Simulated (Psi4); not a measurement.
# AlOF2 (SMILES [O][Al]([F])[F]) at U-mPW1K/pcSseg-1 (sfX2C, Cholesky decomposition)

What is the energy difference between two shapes of AlOF2 at U-mPW1K/pcSseg-1 (sfX2C, Cholesky decomposition)? 

Program for the calculation: Psi4 1.11.

1 further run of the same task is left out (set aside as unsound or not needed).

## Step 1: The molecule

AlOF2 has 4 atoms, charge 0, and is taken as a doublet. SMILES: `[O][Al]([F])[F]`. Geometry: relaxed at PBE0-D4/def2-TZVP.

Bond lengths: O1–Al2 1.725 Å, Al2–F3 1.631 Å, Al2–F4 1.631 Å. Angles: O1–Al2–F3 119.0°, O1–Al2–F4 119.0°, F3–Al2–F4 122.1°.

## Step 2: The response to a field at U-mPW1K/pcSseg-1 (sfX2C, Cholesky decomposition)

Input file alf2o.xyz:

```xyz
4
AlF2O
O      0.682900    -0.910900     1.260000
Al    -0.000600     0.004300    -0.032400
F     -1.477200    -0.401600    -0.592500
F      0.850400     1.247900    -0.655300
```

Input file alf2o.py:

```python
import psi4

psi4.set_memory('1600 MB')
psi4.set_num_threads(1)
psi4.core.set_output_file('alf2o.out', False)

with open('alf2o.xyz') as f:
    atoms = ''.join(f.readlines()[2:])
m = psi4.geometry('0 2\n' + atoms + 'no_reorient\nno_com')

psi4.set_options({
    'basis': 'pcSseg-1',
    'reference': 'uks',
    'scf_type': 'cd',
    'relativistic': 'x2c',
})

result, w = psi4.properties("mpw1k", properties=['dipole_polarizabilities'], return_wfn=True)
print(f'mpw1k energy: {result:.10f} Eh')
for k, v in sorted(psi4.core.scalar_variables().items()):
    print(f'{k:45s} {v:18.10f}')
```

Started as:

```
$ python alf2o.py
```

alf2o.out:

```text
[...]
  Running in c1 symmetry.
[...]
  Nuclear repulsion =  149.228779344674905
[...]
  Multiplicity = 2
[...]
  Nalpha       = 20
  Nbeta        = 19
[...]
    Number of basis functions: 75
[...]
    WARNING: The X2C and Dirac Hamiltonians have substatially different eigenvalues!
             This is probably caused by the recontraction of the basis set.
[...]
   @UKS iter   1:  -517.77908681067674   -1.04746e+00   9.46820e-03 DIIS/ADIIS
[...]
   @UKS iter   9:  -517.93594994821365   -1.22670e-08   2.66163e-07 DIIS
[...]
   @S^2 Observed:                7.529614057E-01
[...]
    Orbital Energies [Eh]
    ---------------------
    Alpha Occupied:
       1A    -56.940829     2A    -25.163512     3A    -25.163507
       4A    -19.631070     5A     -4.459709     6A     -2.929344
       7A     -2.926051     8A     -2.924639     9A     -1.316968
      10A     -1.309046    11A     -1.117144    12A     -0.582550
      13A     -0.550264    14A     -0.526072    15A     -0.521812
      16A     -0.518452    17A     -0.508148    18A     -0.492047
      19A     -0.477228    20A     -0.439048
    Alpha Virtual:
      21A     -0.029616    22A      0.012087    23A      0.094330
      24A      0.094605    25A      0.216750    26A      0.221515
[...]
  @UKS Final Energy:  -517.93594994821365
   => Energetics <=
    Nuclear Repulsion Energy =            149.2287793446749049
    One-Electron Energy =               -1017.9107583166326094
    Two-Electron Energy =                 379.0224897090819240
    DFT Exchange-Correlation Energy =     -28.2764606853378559
    Empirical Dispersion Energy =           0.0000000000000000
    VV10 Nonlocal Energy =                  0.0000000000000000
    Total Energy =                       -517.9359499482136471
[...]
 Multipole Moments:
 ------------------------------------------------------------------------------------
     Multipole            Electronic (a.u.)      Nuclear  (a.u.)        Total (a.u.)
 ------------------------------------------------------------------------------------
 L = 1.  Multiply by 2.5417464519 to convert [e a0] to [Debye]
 Dipole X            :          0.3259124           -0.3511111           -0.0251987
 Dipole Y            :         -0.6945271            0.7283004            0.0337733
 Dipole Z            :          2.9218884           -2.9695156           -0.0476273
 Magnitude           :                                                    0.0635922
[...]
```

The script printed:

```text
mpw1k energy: -517.9359499482 Eh
CURRENT ENERGY                                   -517.9359499482
CURRENT REFERENCE ENERGY                         -517.9359499482
DD SOLVATION ENERGY                                 0.0000000000
DFT FUNCTIONAL TOTAL ENERGY                      -517.9359499482
DFT TOTAL ENERGY                                 -517.9359499482
DFT VV10 ENERGY                                     0.0000000000
DFT XC ENERGY                                     -28.2764606853
DIPOLE POLARIZABILITY XX                           15.9088968060
DIPOLE POLARIZABILITY XY                            0.0311185400
DIPOLE POLARIZABILITY XZ                            1.6516941020
DIPOLE POLARIZABILITY YX                            0.0311184935
DIPOLE POLARIZABILITY YY                           15.7535392034
DIPOLE POLARIZABILITY YZ                           -2.3080063516
DIPOLE POLARIZABILITY ZX                            1.6516939140
DIPOLE POLARIZABILITY ZY                           -2.3080063897
DIPOLE POLARIZABILITY ZZ                           16.4814802549
GRID ELECTRONS ALPHA                               19.9999702693
GRID ELECTRONS BETA                                18.9999676579
GRID ELECTRONS TOTAL                               38.9999379272
NUCLEAR REPULSION ENERGY                          149.2287793447
ONE-ELECTRON ENERGY                             -1017.9107583166
PCM POLARIZATION ENERGY                             0.0000000000
PE ENERGY                                           0.0000000000
SCF ITERATION ENERGY                             -517.9359499482
SCF ITERATIONS                                      9.0000000000
SCF TOTAL ENERGY                                 -517.9359499482
TWO-ELECTRON ENERGY                               379.0224897091
XC GRID RADIAL POINTS                              75.0000000000
XC GRID SPHERICAL POINTS                          302.0000000000
XC GRID TOTAL POINTS                            87619.0000000000
```

Run time: 14 s. Hardware: 1 thread of AMD EPYC 9R45 (Zen 5), shared host; peak memory 0.36 GiB.

## Step 3: The distorted shape, same level

Input file job.dat:

```
memory 1600 mb

molecule system {
  0 2
  O
  Al 1 R2
  F 2 R3 1 A3
  F 2 R4 1 A4 3 D4

  R2 = 1.546676
  R3 = 1.631637
  A3 = 121.44387
  R4 = 1.671669
  A4 = 119.80225
  D4 = 177.82697
  units angstrom
  no_reorient
  no_com
}

set globals {
  reference uks
  scf_type cd
  relativistic x2c
}

properties('mpw1k/pcSseg-1', properties=['dipole_polarizabilities'])
```

Started as:

```
$ psi4 job.dat job.out -n 1
```

job.out:

```text
[...]
  Running in c1 symmetry.
[...]
  Nuclear repulsion =  153.068458289819347
[...]
  Multiplicity = 2
[...]
  Nalpha       = 20
  Nbeta        = 19
[...]
    Number of basis functions: 75
[...]
    WARNING: The X2C and Dirac Hamiltonians have substatially different eigenvalues!
             This is probably caused by the recontraction of the basis set.
[...]
   @UKS iter   1:  -517.75033950929105   -9.35504e-01   9.52895e-03 DIIS/ADIIS
[...]
   @UKS iter  10:  -517.91481114372050   -4.41435e-08   9.99968e-07 DIIS
[...]
   @S^2 Observed:                7.524819716E-01
[...]
    Orbital Energies [Eh]
    ---------------------
    Alpha Occupied:
       1A    -56.921174     2A    -25.158086     3A    -25.150234
       4A    -19.641148     5A     -4.447234     6A     -2.915493
       7A     -2.914210     8A     -2.912370     9A     -1.309067
      10A     -1.293600    11A     -1.158565    12A     -0.575797
      13A     -0.560119    14A     -0.525988    15A     -0.521486
      16A     -0.515176    17A     -0.496403    18A     -0.495576
      19A     -0.484456    20A     -0.471871
    Alpha Virtual:
      21A     -0.022011    22A      0.021454    23A      0.097567
      24A      0.098857    25A      0.221846    26A      0.238326
[...]
  @UKS Final Energy:  -517.91481114372050
   => Energetics <=
    Nuclear Repulsion Energy =            153.0684582898193469
    One-Electron Energy =               -1025.6183504472405730
    Two-Electron Energy =                 382.9473891228514049
    DFT Exchange-Correlation Energy =     -28.3123081091506883
    Empirical Dispersion Energy =           0.0000000000000000
    VV10 Nonlocal Energy =                  0.0000000000000000
    Total Energy =                       -517.9148111437204989
[...]
 Multipole Moments:
 ------------------------------------------------------------------------------------
     Multipole            Electronic (a.u.)      Nuclear  (a.u.)        Total (a.u.)
 ------------------------------------------------------------------------------------
 L = 1.  Multiply by 2.5417464519 to convert [e a0] to [Debye]
 Dipole X            :         -0.0452146           -0.0156325           -0.0608471
 Dipole Y            :         -0.0619035           -0.0163444           -0.0782479
 Dipole Z            :          1.0965274           -1.3437852           -0.2472578
 Magnitude           :                                                    0.2663861
[...]
```

It took 14 s on 1 thread of AMD EPYC 9R45 (Zen 5), shared host; peak memory 0.37 GiB.

## Step 4: Results

At U-mPW1K/pcSseg-1 (sfX2C, Cholesky decomposition):

| quantity | value |
| --- | --- |
| first shape: total energy | -517.93595 Eh |
| first shape: dipole moment | 0.16 D |
| first shape: HOMO energy (highest over α and β) | -11.14 eV |
| first shape: LUMO energy (lowest over α and β) | -3.71 eV |
| first shape: ⟨S²⟩ | 0.753 |
| first shape: mean static polarisability | 16.0 bohr³ |
| distorted shape: total energy | -517.91481 Eh |
| distorted shape: dipole moment | 0.68 D |
| distorted shape: HOMO energy (highest over α and β) | -12.09 eV |
| distorted shape: LUMO energy (lowest over α and β) | -4.64 eV |
| distorted shape: ⟨S²⟩ | 0.752 |
| distorted shape: mean static polarisability | 15.4 bohr³ |
| energy change with the atoms displaced | 0.575 eV |

What this shows: With the atoms displaced the energy rises by 0.58 eV (55.5 kJ/mol). The first shape isn't relaxed at this level, so the change isn't measured from a minimum.
